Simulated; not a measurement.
# ZnO3: one candidate structure

Aim: relax ZnO3 from this start, AlF3 type (R-3c, No. 167), and see where it ends.

Program: an electronic-structure code. Level of theory: DFT PBE, scalar-relativistic, plane waves, PAW. These are calculated values, not measurements.

3 further runs of the same task are left out: 3 set aside as unsound or not needed.

## (1) The starting structure

It takes space group R-3c (No. 167, trigonal). The conventional cell has a = 4.794 Å, b = 4.794 Å, c = 12.101 Å, α = 90.00°, β = 90.00°, γ = 120.00°. Around Zn (site symmetry -3) lie 6 O at 1.75 Å. Around O (site symmetry 2) lie 2 Zn at 1.75 Å.

Coordinates:

```
CELL_PARAMETERS angstrom
2.39685 1.38382 4.03362
-2.39685 1.38382 4.03362
0.00000 -2.76764 4.03362
ATOMIC_POSITIONS crystal
Zn 0.50000 0.50000 0.50000
Zn 0.00000 0.00000 0.00000
O 0.17750 0.32250 0.75000
O 0.75000 0.17750 0.32250
O 0.32250 0.75000 0.17750
O 0.82250 0.67750 0.25000
O 0.25000 0.82250 0.67750
O 0.67750 0.25000 0.82250
```

This is candidate A: AlF3 type (R-3c, No. 167).

## (2) Quick check of gap, pressure and forces (candidate A)

The input, input.yaml:

```yaml
crystal:
  lattice:
    - [2.3968508598, 1.383822489, 4.0336215564]
    - [-2.3968508598, 1.383822489, 4.0336215564]
    - [0.0, -2.7676449781, 4.0336215564]
  atoms:
    - { symbol: Zn, position: [0.5, 0.5, 0.5] }
    - { symbol: Zn, position: [0.0, 0.0, 0.0] }
    - { symbol: O, position: [0.1775, 0.3225, 0.75] }
    - { symbol: O, position: [0.75, 0.1775, 0.3225] }
    - { symbol: O, position: [0.3225, 0.75, 0.1775] }
    - { symbol: O, position: [0.8225, 0.6775, 0.25] }
    - { symbol: O, position: [0.25, 0.8225, 0.6775] }
    - { symbol: O, position: [0.6775, 0.25, 0.8225] }
basis:
  ecutwfc: 420
kpoints:
  mp_grid: { grid: [6, 6, 6] }
hamiltonian:
  xc: pbe
scf:
  occupations: { method: gaussian, width: 0.1 }
  lower_state_search: "off"
output:
  forces: true
  stress: true
  eigenvalues: true
```

Started as:

```
$ dft run input.yaml --threads 1 --pin off --max-ram 2560MiB --backend cpu --events-out ev --progress --plain --runs-dir out
```

The program printed (excerpt; [...] marks lines left out):

```text
Warning: RAYON_NUM_THREADS=1 ignored (pool sized by the plan → 1); use --threads N
[...]
Pseudopotentials: kind: paw
Pseudopotential: Zn, paw, valence charge 12, recommended cutoff 420 eV (normal), Zn.paw
Pseudopotential: O, paw, valence charge 6, recommended cutoff 420 eV (normal), O.paw
Functional definition: PBE
[...]
Crystal: 8 atoms, lattice volume = 80.273 Å³
Basis set: ecut = 420 eV, 1549 PW (Γ), exchange–correlation on 72×72×72 points (8 copies of the dense FFT grid, shifted against one another)
Bands: 38, of which v1, the nominal top of the filled ones, is band 30 counted from 1 (29 counted from 0)
Symmetry: 12 space group operations
Space group: R-3c (ITA 167), of the structure as read, at distance tolerance 4.3e-5 Å
k-points: 32 of 216
[...]
SCF iter   1: F=—  HF=-10018.937757 eV  |F-HF|=—  |Δ(HF+E_count)|=         —  Δρ=2.85e-2  dr2=4.30e-1  ethr=1.77e-3  ⟨swp⟩=6.6  Hψ=5577  notcnv=0
[...]
SCF iter   9: F=-10018.852117 eV  HF=-10018.852117 eV  |F-HF|=1.80e-9  |Δ(HF+E_count)|=   3.26e-8  Δρ=4.55e-6  dr2=8.35e-9  ethr=1.67e-10  ⟨swp⟩=9.7  Hψ=4484  notcnv=0
[...]
SCF converged after 9 iterations
Free energy (F): -10018.852117 eV
[...]
E sigma→0 (E₀):  -10018.812545 eV
Entropy (-TS):   -0.079145 eV (-9.893 meV/atom)
Fermi energy:    5.020980 eV
[...]
--- Forces (eV/Å), atoms counted from 1 ---
  atom   1  Zn    -0.00000000     0.00000000     0.00000000
  atom   2  Zn     0.00000000     0.00000000     0.00000000
  atom   3  O     -1.32342105     0.00000000     0.00000000
  atom   4  O      0.66171052    -1.14611625    -0.00000000
  atom   5  O      0.66171052     1.14611625     0.00000000
  atom   6  O      1.32342105    -0.00000000     0.00000000
  atom   7  O     -0.66171052     1.14611625     0.00000000
  atom   8  O     -0.66171052    -1.14611625    -0.00000000
[...]
--- Stress (GPa, compression-positive) ---
       48.331462       0.000000       0.000000
        0.000000      48.331462      -0.000000
        0.000000      -0.000000      48.711254
  P = ⅓ Tr σ = 48.4581 GPa (484.581 kbar)
--- Band table (eV; the first three rows and the last of 32) ---
[...]
```

It took 6.9 s on 1 thread of Arm Neoverse V2, shared host; peak memory 0.38 GiB.

The probe gives pressure 48.5 GPa, largest force 1.32 eV/Å, gap on this mesh none (metal). With stress or forces this large, a rough relaxation on a coarse mesh goes ahead of the careful one.

## (3) A loose first relaxation (candidate A)

The input, input.yaml:

```yaml
crystal:
  lattice:
    - [2.3968508598, 1.383822489, 4.0336215564]
    - [-2.3968508598, 1.383822489, 4.0336215564]
    - [0.0, -2.7676449781, 4.0336215564]
  atoms:
    - { symbol: Zn, position: [0.5, 0.5, 0.5], spin: 0.12 }
    - { symbol: Zn, position: [0.0, 0.0, 0.0], spin: 0.12 }
    - { symbol: O, position: [0.1775, 0.3225, 0.75], spin: 0.79 }
    - { symbol: O, position: [0.75, 0.1775, 0.3225], spin: 0.79 }
    - { symbol: O, position: [0.3225, 0.75, 0.1775], spin: 0.79 }
    - { symbol: O, position: [0.8225, 0.6775, 0.25], spin: 0.79 }
    - { symbol: O, position: [0.25, 0.8225, 0.6775], spin: 0.79 }
    - { symbol: O, position: [0.6775, 0.25, 0.8225], spin: 0.79 }
basis:
  ecutwfc: 420
kpoints:
  mp_grid: { grid: [6, 6, 6] }
hamiltonian:
  xc: pbe
scf:
  occupations: { method: gaussian, width: 0.1 }
  lower_state_search: "off"
output:
  forces: true
  stress: true
  eigenvalues: true
  populations: true
magnetization:
  spin_polarized: true
relax:
  adjacent_minimum: "off"
  f_tol: 0.04
  max_steps: 70
  cell: { stress_tol: 0.4 }
```

Started as:

```
$ dft run input.yaml --threads 1 --pin off --max-ram 2560MiB --backend cpu --events-out ev --progress --plain --runs-dir out
```

The program printed:

```text
Warning: RAYON_NUM_THREADS=1 ignored (pool sized by the plan → 1); use --threads N
Engine: dft, aarch64-unknown-linux-gnu
[... 4 set-up lines as earlier in the session ...]
  parameter kappa = 0.804
  parameter beta = 0.06672455060314922
  exchange = pbe_x(kappa = kappa, mu = beta*pi^2/3)
  correlation = pbe_c(beta = beta)
Crystal: 8 atoms, lattice volume = 80.273 Å³
Basis set: ecut = 420 eV, 1549 PW (Γ), exchange–correlation on 72×72×72 points (8 copies of the dense FFT grid, shifted against one another)
Bands: 41, of which v1, the nominal top of the filled ones, is band 30 counted from 1 (29 counted from 0)
[... 2 set-up lines as earlier in the session ...]
Magnetic group: BNS 167.103 (UNI 1333), of the structure as read, at distance tolerance 4.3e-5 Å
k-points: 32 of 216
Non-local potential: Zn, projectors of the file, l = 0: 2, l = 1: 2, l = 2: 3, l = 3: 1
Non-local potential: O, projectors of the file, l = 0: 2, l = 1: 2, l = 2: 1
PAW form: soft (Blöchl's): semilocal exchange-correlation on the pseudo side does not see the compensation charge
PAW one-centre angular grid: Zn, 590 points (default); XC on 64 Gauss nodes
PAW one-centre angular grid: O, 110 points (default); XC on 64 Gauss nodes
Initial density: superposition of atomic densities (chi_scale 0.1, normalization cell, long waves kept (reshape's long-wave potential 0.01 eV rms))
Starting moments: Σ|m| = 4.98 μB on 8 of 8 sites
Initial wavefunctions: pseudopotential atomic-orbital guess
Functional: x = pbe(κ = 0.804, μ = 0.2195149727645171), c = pbe(β = 0.06672455060314922)
SCF iter   1: F=—  HF=-10019.571534 eV  |F-HF|=—  |Δ(HF+E_count)|=         —  Δρ=4.73e-2 (↑4.73e-2 ↓4.11e-2)  dr2=2.44e0  dr2_m=5.62e-1  M=5.535 μB ∫|m|=5.543 μB  β_m=0.30  ethr=3.10e-3  ⟨swp⟩=6.0  Hψ=10659  notcnv=0  defer=39
preconditioner: auto → Kerker (q_TF=auto, 2.599 Å⁻¹)  [metal: Δε(μ)=0.029 eV  Ē_g=17.151 eV  σ=0.100 eV  W_gap=0.16  n_scr=20 (ndim 8)  ℏωp=32.1 eV  f_vac=0.074  D(μ)=6.84/eV (n_scr^D=64)]
spin=Collinear: Kerker preconditioning applied to the charge; magnetization (m = ρ↑ − ρ↓) channel mixes plain (no charge-response kernel on spin).
SCF iter   2: F=—  HF=-10019.201511 eV  |F-HF|=—  |Δ(HF+E_count)|=   3.70e-1  Δρ=2.86e-2 (↑2.86e-2 ↓1.54e-2)  dr2=4.32e-1  dr2_m=2.30e-1  M=5.288 μB ∫|m|=5.307 μB  β_m=0.30  ethr=3.10e-3  ⟨swp⟩=2.0  Hψ=4899  notcnv=0  defer=275
SCF iter   3: F=—  HF=-10019.269478 eV  |F-HF|=—  |Δ(HF+E_count)|=   6.80e-2  Δρ=1.91e-2 (↑1.91e-2 ↓1.22e-2)  dr2=1.78e-1  dr2_m=1.29e-1  M=5.288 μB ∫|m|=5.316 μB  β_m=0.30  ethr=7.20e-4  ⟨swp⟩=2.5  Hψ=3917  notcnv=0  defer=299
SCF iter   4: F=—  HF=-10019.390825 eV  |F-HF|=—  |Δ(HF+E_count)|=   1.21e-1  Δρ=1.20e-2 (↑8.88e-3 ↓1.20e-2)  dr2=5.64e-2  dr2_m=5.42e-2  M=5.192 μB ∫|m|=5.229 μB  β_m=1.00  ethr=2.97e-4  ⟨swp⟩=2.0  Hψ=4859  notcnv=0  defer=298
SCF iter   5: F=—  HF=-10019.426278 eV  |F-HF|=—  |Δ(HF+E_count)|=   3.55e-2  Δρ=4.27e-3 (↑2.88e-3 ↓4.27e-3)  dr2=1.05e-2  dr2_m=6.24e-3  M=5.279 μB ∫|m|=5.334 μB  β_m=1.00  ethr=9.40e-5  ⟨swp⟩=2.0  Hψ=5056  notcnv=0  defer=302
SCF iter   6: F=—  HF=-10019.425794 eV  |F-HF|=—  |Δ(HF+E_count)|=   4.84e-4  Δρ=1.92e-3 (↑1.73e-3 ↓1.92e-3)  dr2=3.05e-3  dr2_m=4.02e-4  M=5.278 μB ∫|m|=5.339 μB  β_m=1.00  ethr=1.76e-5  ⟨swp⟩=2.0  Hψ=4039  notcnv=0  defer=302
SCF iter   7: F=—  HF=-10019.445256 eV  |F-HF|=—  |Δ(HF+E_count)|=   1.95e-2  Δρ=4.00e-3 (↑2.92e-3 ↓4.00e-3)  dr2=2.34e-2  dr2_m=6.35e-4  M=5.318 μB ∫|m|=5.379 μB  β_m=0.30  ethr=5.09e-6  ⟨swp⟩=2.0  Hψ=4480  notcnv=0  defer=302
SCF iter   8: F=—  HF=-10019.447380 eV  |F-HF|=—  |Δ(HF+E_count)|=   2.12e-3  Δρ=1.18e-3 (↑1.18e-3 ↓1.13e-3)  dr2=2.78e-3  dr2_m=8.65e-5  M=5.301 μB ∫|m|=5.364 μB  β_m=1.00  ethr=5.09e-6  ⟨swp⟩=2.0  Hψ=4824  notcnv=0  defer=300
SCF iter   9: F=—  HF=-10019.448207 eV  |F-HF|=—  |Δ(HF+E_count)|=   8.27e-4  Δρ=5.26e-4 (↑5.26e-4 ↓3.74e-4)  dr2=5.46e-4  dr2_m=2.16e-5  M=5.303 μB ∫|m|=5.368 μB  β_m=1.00  ethr=4.64e-6  ⟨swp⟩=2.4  Hψ=3361  notcnv=0  defer=300
SCF iter  10: F=—  HF=-10019.449285 eV  |F-HF|=—  |Δ(HF+E_count)|=   1.08e-3  Δρ=6.53e-4 (↑4.11e-4 ↓6.53e-4)  dr2=3.44e-4  dr2_m=1.83e-5  M=5.299 μB ∫|m|=5.363 μB  β_m=0.30  ethr=9.10e-7  ⟨swp⟩=2.5  Hψ=4347  notcnv=0  defer=300
Mixer restart at iter 10: flushing history
spin-set hold released at iteration 10 (site moments contracting): the magnetisation degrees of freedom join the quasi-Newton model from the next iteration; the mixer history was flushed
SCF iter  11: F=—  HF=-10019.450142 eV  |F-HF|=—  |Δ(HF+E_count)|=   8.57e-4  Δρ=4.60e-4 (↑2.51e-4 ↓4.60e-4)  dr2=1.46e-4  dr2_m=1.40e-5  M=5.301 μB ∫|m|=5.366 μB  β_m=0.65  ethr=5.73e-7  ⟨swp⟩=1.4  Hψ=2814  notcnv=0  defer=300
SCF iter  12: F=—  HF=-10019.451064 eV  |F-HF|=—  |Δ(HF+E_count)|=   9.22e-4  Δρ=4.48e-4 (↑2.45e-4 ↓4.48e-4)  dr2=2.32e-4  dr2_m=1.13e-5  M=5.304 μB ∫|m|=5.370 μB  β_m=0.53  ethr=2.44e-7  ⟨swp⟩=2.0  Hψ=4249  notcnv=0  defer=300
SCF iter  13: F=—  HF=-10019.451001 eV  |F-HF|=—  |Δ(HF+E_count)|=   6.27e-5  Δρ=1.77e-4 (↑8.39e-5 ↓1.77e-4)  dr2=8.59e-6  dr2_m=8.51e-6  M=5.308 μB ∫|m|=5.374 μB  β_m=0.77  ethr=2.44e-7  ⟨swp⟩=2.0  Hψ=3654  notcnv=0  defer=300
SCF iter  14: F=—  HF=-10019.451058 eV  |F-HF|=—  |Δ(HF+E_count)|=   5.66e-5  Δρ=7.85e-5 (↑5.21e-5 ↓7.85e-5)  dr2=5.16e-6  dr2_m=1.12e-6  M=5.309 μB ∫|m|=5.375 μB  β_m=0.88  ethr=1.43e-8  ⟨swp⟩=2.1  Hψ=4135  notcnv=0  defer=300
SCF iter  15: F=—  HF=-10019.451058 eV  |F-HF|=—  |Δ(HF+E_count)|=   2.42e-7  Δρ=1.02e-5 (↑7.75e-6 ↓1.02e-5)  dr2=1.99e-7  dr2_m=1.49e-8  M=5.309 μB ∫|m|=5.375 μB  β_m=0.89  ethr=8.60e-9  ⟨swp⟩=2.6  Hψ=4142  notcnv=0  defer=300
iter 16 did not close the SCF: its close was put off until two iterations running show no level that it waits for move by more than its bar (scf_convergence_deferred on its scf_iter line)
SCF iter  16: F=-10019.451058 eV  HF=-10019.451058 eV  |F-HF|=2.17e-8  |Δ(HF+E_count)|=   6.37e-8  Δρ=8.47e-6 (↑5.26e-6 ↓8.47e-6)  dr2=8.53e-8  dr2_m=5.94e-9  M=5.309 μB ∫|m|=5.375 μB  β_m=0.95  ethr=1.67e-10  ⟨swp⟩=11.1  Hψ=10995  notcnv=0
iter 17 did not close the SCF: its close was put off until two iterations running show no level that it waits for move by more than its bar (scf_convergence_deferred on its scf_iter line)
SCF iter  17: F=-10019.451058 eV  HF=-10019.451058 eV  |F-HF|=5.88e-9  |Δ(HF+E_count)|=   1.86e-8  Δρ=2.50e-6 (↑2.50e-6 ↓2.37e-6)  dr2=1.21e-8  dr2_m=5.17e-10  M=5.309 μB ∫|m|=5.375 μB  β_m=0.87  ethr=1.42e-10  ⟨swp⟩=1.9  Hψ=7356  notcnv=0
SCF iter  18: F=-10019.451058 eV  HF=-10019.451058 eV  |F-HF|=1.96e-9  |Δ(HF+E_count)|=   1.58e-9  Δρ=6.47e-7 (↑5.05e-7 ↓6.47e-7)  dr2=1.25e-9  dr2_m=2.89e-11  M=5.309 μB ∫|m|=5.375 μB  ethr=2.02e-11  ⟨swp⟩=2.2  Hψ=7471  notcnv=0
SCF 1 converged in 18 iterations: F = -10019.451058 eV  dr2 = 1.25e-9
relax step   1: F+E_penalty+E_count = -10019.45105763 eV  Δ(F+E_penalty+E_count) = +0.000e0 eV  max|allowed force component| = 1.597e0 eV/Å  Δτ_max = 0.0000 Å  P = +54.458 GPa  Ω = 80.273 Å³  (18 SCF iters, dr2 threshold 1.00e-7 eV, accepted)
[... from here on, the SCF cycles and remarks between the steps are left out ...]
relax step   2: F+E_penalty+E_count = -10021.78035032 eV  Δ(F+E_penalty+E_count) = -2.329e0 eV  max|allowed force component| = 1.008e0 eV/Å  Δτ_max = 0.0111 Å  P = +27.614 GPa  Ω = 89.584 Å³  energy of the carried Pulay correction = -5.231e-2 eV  (11 SCF iters, dr2 threshold 8.00e-7 eV, accepted)
relax step   3: F+E_penalty+E_count = -10023.16289070 eV  Δ(F+E_penalty+E_count) = -1.383e0 eV  max|allowed force component| = 5.711e-1 eV/Å  Δτ_max = 0.0759 Å  P = +5.921 GPa  Ω = 100.268 Å³  energy of the carried Pulay correction = -1.057e-1 eV  (10 SCF iters, dr2 threshold 8.00e-7 eV, accepted)
relax step   4: F+E_penalty+E_count = -10023.67194530 eV  Δ(F+E_penalty+E_count) = -5.091e-1 eV  max|allowed force component| = 3.345e-1 eV/Å  Δτ_max = 0.1618 Å  P = -3.125 GPa  Ω = 102.338 Å³  energy of the carried Pulay correction = -1.154e-1 eV  (8 SCF iters, dr2 threshold 8.00e-7 eV, accepted)
relax step   5: F+E_penalty+E_count = -10024.01045606 eV  Δ(F+E_penalty+E_count) = -3.385e-1 eV  max|allowed force component| = 2.873e-2 eV/Å  Δτ_max = 0.1925 Å  P = -7.883 GPa  Ω = 99.014 Å³  energy of the carried Pulay correction = -9.978e-2 eV  (8 SCF iters, dr2 threshold 8.00e-7 eV, accepted)
relax step   6: F+E_penalty+E_count = -10024.24213763 eV  Δ(F+E_penalty+E_count) = -2.317e-1 eV  max|allowed force component| = 1.940e-1 eV/Å  Δτ_max = 0.1365 Å  P = -6.304 GPa  Ω = 92.533 Å³  energy of the carried Pulay correction = -6.770e-2 eV  (8 SCF iters, dr2 threshold 8.00e-7 eV, accepted)
relax step   7: F+E_penalty+E_count = -10024.36283645 eV  Δ(F+E_penalty+E_count) = -1.207e-1 eV  max|allowed force component| = 9.807e-2 eV/Å  Δτ_max = 0.0258 Å  P = -1.164 GPa  Ω = 87.614 Å³  energy of the carried Pulay correction = -4.172e-2 eV  (8 SCF iters, dr2 threshold 8.00e-7 eV, accepted)
relax step   8: F+E_penalty+E_count = -10024.37057264 eV  Δ(F+E_penalty+E_count) = -7.736e-3 eV  max|allowed force component| = 1.003e-2 eV/Å  Δτ_max = 0.0278 Å  P = -0.032 GPa  Ω = 87.599 Å³  energy of the carried Pulay correction = -4.164e-2 eV  (7 SCF iters, dr2 threshold 8.00e-7 eV, accepted)
relax step   9: F+E_penalty+E_count = -10024.44404449 eV  Δ(F+E_penalty+E_count) = -7.347e-2 eV  max|allowed force component| = 1.241e-2 eV/Å  Δτ_max = 0.0000 Å  P = +1.308 GPa  Ω = 87.599 Å³  stress off target by 1.52e0 GPa  SCF on the basis re-selected at this cell (its energy is not comparable with the rows above)  (7 SCF iters)
relax step  10: F+E_penalty+E_count = -10024.44249544 eV  Δ(F+E_penalty+E_count) = +1.549e-3 eV  max|allowed force component| = 4.141e-3 eV/Å  Δτ_max = 0.0081 Å  P = +0.302 GPa  Ω = 88.829 Å³  energy of the carried Pulay correction = -7.765e-3 eV  (6 SCF iters, dr2 threshold 8.00e-7 eV, accepted)
relax step  11: F+E_penalty+E_count = -10024.45069636 eV  Δ(F+E_penalty+E_count) = -8.201e-3 eV  max|allowed force component| = 4.319e-3 eV/Å  Δτ_max = 0.0000 Å  P = +0.338 GPa  Ω = 88.829 Å³  stress off target by 3.80e-1 GPa  SCF on the basis re-selected at this cell (its energy is not comparable with the rows above)  (6 SCF iters)
basis re-selected at this cell: Δ(F+E_penalty+E_count) = -8.201e-3 eV, ΔP = +0.035 GPa vs the last step (what re-selecting the basis moved, of the pressure what is left beyond the Pulay correction that the steps carried, after the strain that the cell walked since its last selection, with what the two solves' SCF thresholds leave and, on support functions, any second-order correction that the steps lacked; it is no measure of the basis error at this ecutwfc). This SCF's stress stands 3.80e-1 GPa from its target on what of the cell is left free (relax.cell.stress_tol is 4.00e-1 GPa) and its largest allowed force component is 4.32e-3 eV/Å (relax.f_tol is 4.00e-2 eV/Å): within both
SCF converged after 6 iterations
Magnetization: 8.0000 μB (34.0000 up, 26.0000 down)
Absolute magnetization: 8.2422 μB (∫|ρ↑−ρ↓|, with the PAW one-centre terms)
Spin contamination: 0.0390 ħ² per cell (⟨S²⟩ above its minimum at these occupations)
Per-site moments (μB) at R_I (Å): [(0.22996047359377572, 0.826757482045108), (0.22996047359377572, 0.8267574820451083), (1.156628352778207, 0.826757482045108), (1.1566283527782084, 0.8267574820451083), (1.1566283527782084, 0.8267574820451083), (1.1566283527782073, 0.8267574820451086), (1.1566283527782089, 0.8267574820451083), (1.1566283527782095, 0.8267574820451086)]
Free energy (F): -10024.450696 eV
Harris-Foulkes:  -10024.450696 eV  (|F-HF|=6.98e-10)
Internal energy: -10024.433128 eV  (E = F + TS)
E sigma→0 (E₀):  -10024.441912 eV
Entropy (-TS):   -0.017568 eV (-2.196 meV/atom)
Fermi energy:    4.275249 eV
--- Per-component energies (eV) ---
  E_band       = -117.779733
  E_kinetic    = 1275.859851
  E_local      = -5437.036715  (includes V_loc(G=0)·N_el)
  E_nonlocal   = 1519.779227
  E_hartree    = 2084.419765
  E_xc         = -704.337270
  E_vxc        = -651.836733  (∫ρ·V_xc dr)
  E_paw        = -4594.230818  (= ΣΔE_a)
  E_vpaw       = -993.400066  (= ΣTr[D̂ρ^β])
  E_aug_tail   = 0.013126  (compensation charges beyond the density's cutoff)
  E_ewald      = -4168.900293
  E_smearing   = -0.017568  (= −TS)
  E_closure    = 0.000000  (closes the sum)
  Σ components = -10024.450696   (vs F -10024.450696, Δ=0.00e0)
--- Forces (eV/Å), atoms counted from 1 ---
  atom   1  Zn    -0.00000000     0.00000000     0.00000000
  atom   2  Zn     0.00000000    -0.00000000     0.00000000
  atom   3  O     -0.00431867     0.00000000     0.00000000
  atom   4  O      0.00215933    -0.00374008    -0.00000000
  atom   5  O      0.00215933     0.00374008     0.00000000
  atom   6  O      0.00431867    -0.00000000    -0.00000000
  atom   7  O     -0.00215933     0.00374008     0.00000000
  atom   8  O     -0.00215933    -0.00374008    -0.00000000
  max |Σ_I F_I| component: 2.31e-18 eV/Å
--- Stress (GPa, compression-positive) ---
        0.316412      -0.000000       0.000000
       -0.000000       0.316412      -0.000000
        0.000000      -0.000000       0.380005
  P = ⅓ Tr σ = 0.3376 GPa (3.376 kbar)
--- Band table (eV; the first three rows and the last of 64) ---
  k-point 0 ↑: bands = ["-14.8773", "-13.2617", "-13.2617", "-13.1365", "-13.0870", "-13.0870", "-2.2772", "-2.2772", "-2.2209", "-1.8217", "-1.8217", "-0.9770", "-0.9735", "-0.9342", "-0.9342", "-0.8472", "-0.8472", "-0.4516", "-0.4516", "0.2604", "0.8180", "1.0258", "1.0425", "1.2818", "1.2818", "2.7511", "2.7511", "3.1074", "3.1074", "3.2500", "3.2500", "3.3538", "3.8223", "3.8223", "10.1169", "14.4057", "14.5109", "17.3044", "17.5086", "17.5086", "18.6785"]
[... 3 lines left out ...]
--- Relaxed structure (9 steps of the walk, 9 accepted, 2 SCFs on fresh bases) ---
  F+E_penalty+E_count = -10024.45069636 eV   max|allowed force component| = 4.319e-3 eV/Å   (the final SCF, on the basis selected at the relaxed cell)
  cell:  # Å, volume = 88.8289 Å³
    - [2.4507367845116472, 1.414933542233076, 4.269435493290096]
    - [-2.4507367845116472, 1.414933542233076, 4.269435493290096]
    - [-2.515313324675269e-33, -2.8298670845190754, 4.269435493272558]
  atoms:
    - { symbol: Zn, position: [0.5, 0.5, 0.49999999999999994] }
    - { symbol: Zn, position: [-1.1447401122390617e-18, -3.451696783000154e-18, 4.59643689525094e-18] }
    - { symbol: O, position: [0.05907271481905829, 0.4409272851809419, 0.75] }
    - { symbol: O, position: [0.75, 0.059072714819058236, 0.4409272851809417] }
    - { symbol: O, position: [0.44092728518094193, 0.75, 0.059072714819058236] }
    - { symbol: O, position: [0.9409272851809418, 0.5590727148190582, 0.2499999999999999] }
    - { symbol: O, position: [0.25000000000000017, 0.9409272851809418, 0.5590727148190582] }
    - { symbol: O, position: [0.5590727148190582, 0.25, 0.9409272851809418] }
--- Löwdin populations: 8 sites ---
  site symbol       q [e]    m [muB]
     0     Zn     10.3417     0.1443
     1     Zn     10.3417     0.1443
     2      O      6.5051     1.2963
     3      O      6.5051     1.2963
     4      O      6.5051     1.2963
     5      O      6.5051     1.2963
     6      O      6.5051     1.2963
     7      O      6.5051     1.2963
  spilling = 0.004764 (of n_electrons = 60.000000)
```

Run time: 3.3 min. Hardware: 1 thread of Arm Neoverse V2, shared host; peak memory 0.48 GiB.

Relaxation path:

| step | E - E(step 1) (eV/cell) | largest force component (eV/Å) | pressure (GPa) | volume (Å³) |
| --- | --- | --- | --- | --- |
| 1 | 0.0000 | 1.5970 | 54.46 | 80.27 |
| 2 | -2.3293 | 1.0076 | 27.61 | 89.58 |
| 3 | -3.7118 | 0.5711 | 5.92 | 100.27 |
| 4 | -4.2209 | 0.3345 | -3.13 | 102.34 |
| 5 | -4.5594 | 0.0287 | -7.88 | 99.01 |
| 6 | -4.7911 | 0.1940 | -6.30 | 92.53 |
| 7 | -4.9118 | 0.0981 | -1.16 | 87.61 |
| 8 | -4.9195 | 0.0100 | -0.03 | 87.60 |
| 9 | -4.9930 | 0.0124 | 1.31 | 87.60 |
| 10 | -4.9914 | 0.0041 | 0.30 | 88.83 |
| 11 | -4.9996 | 0.0043 | 0.34 | 88.83 |

Step 1 is the start. Steps 9, 11 each repeat the geometry before them on a plane-wave basis chosen anew, so the energy can jump there without any move.

Lengths and angles in the start's conventional setting:

|  | before | after | change |
| --- | --- | --- | --- |
| a (Å) | 4.794 | 4.901 | +2.2 % |
| b (Å) | 4.794 | 4.901 | +2.2 % |
| c (Å) | 12.101 | 12.808 | +5.8 % |
| volume (Å³/atom) | 10.03 | 11.10 | +10.7 % |
| shortest distance (Å) | 1.747 | 2.004 | +14.7 % |
| space group (0.01 Å) | R-3c | R-3c | same |

The run keeps the 12 symmetry operations of the start, so it could not have lowered the symmetry.

Per atom:

| atom | moment in the atom's sphere (μB) | Löwdin electrons |
| --- | --- | --- |
| Zn1 | 0.23 | 10.34 |
| Zn2 | 0.23 | 10.34 |
| O3 | 1.16 | 6.51 |
| O4 | 1.16 | 6.51 |
| O5 | 1.16 | 6.51 |
| O6 | 1.16 | 6.51 |
| O7 | 1.16 | 6.51 |
| O8 | 1.16 | 6.51 |

The Löwdin counts miss 0.29 of the 60 electrons, which the atomic orbitals do not span, so they are no charges.

(Part 1 of 2 ends here.)
